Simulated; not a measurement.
# CaAt2 (CaI2-type): a single-point run

Wanted: a converged single-point run for CaAt2 (CaI2-type), and a check of what comes out. The structure is shown as the input types it.

Program: an electronic-structure code. Level of theory: DFT PBEsol, scalar-relativistic, plane waves, PAW. These are calculated values, not measurements.

## (1) The starting structure

The structure is trigonal, space group P-3m1 (No. 164). The conventional cell has a = 4.501 Å, b = 4.501 Å, c = 9.147 Å, α = 90.00°, β = 90.00°, γ = 120.00°. Ca (site symmetry -3m) has 6 At at 3.20 Å as nearest neighbours. Around At (site symmetry 3m) lie 3 Ca at 3.20 Å.

As a file:

```cif
data_structure
_symmetry_space_group_name_H-M 'P-3m1'
_symmetry_Int_Tables_number 164
_cell_length_a 4.5007
_cell_length_b 4.5007
_cell_length_c 9.1475
_cell_angle_alpha 90.000
_cell_angle_beta 90.000
_cell_angle_gamma 120.000
_cell_volume 160.47
loop_
_atom_site_label
_atom_site_type_symbol
_atom_site_symmetry_multiplicity
_atom_site_Wyckoff_symbol
_atom_site_fract_x
_atom_site_fract_y
_atom_site_fract_z
_atom_site_occupancy
Ca1 Ca 1 a 0.00000 0.00000 0.00000 1
At1 At 2 d 0.33333 0.66667 0.20472 1
```

## (2) The calculation

The input, input.yaml:

```yaml
crystal:
  lattice:
    - [4.500698491708, 2.886742223956e-11, 0.0]
    - [-2.250349245879, 3.897719228579, 0.0]
    - [0.0, 0.0, 9.147483861]
  atoms:
    - { symbol: Ca, position: [0.0, 0.0, 0.0] }
    - { symbol: At, position: [0.3333333333333, 0.6666666666667, 0.2047216944] }
    - { symbol: At, position: [0.6666666666667, 0.3333333333333, 0.7952783056] }
basis:
  ecutwfc: 600
  ecutrho_ratio: 5
kpoints:
  mp_grid: { grid: [6, 6, 4] }
hamiltonian:
  xc: pbesol
scf:
  occupations: { method: gaussian, width: 0.05 }
  max_iter: 75
output:
  forces: true
  stress: true
total_charge: 4
```

Run with:

```console
$ dft run input.yaml --threads 4 --pin off --max-ram 4096MiB --backend cpu --events-out ev --progress --plain --runs-dir out
```

**Question.** How will this run end, and is anything wrong with its input?

This run ends as converged, with warnings (cutoff below recommended). It gives a largest force of 3.2 eV/Å, which is large and calls for a look at the input.

In the input, total_charge is 4. With this charge the calculation describes a differently charged system.

The test: delete total_charge (the default then holds).

Time and hardware: the run behind this (3 atoms in its input) took 4.4 s on 4 threads of Arm Neoverse V1, with a peak memory of 0.7 GiB. The host was shared, and the program was a development build.
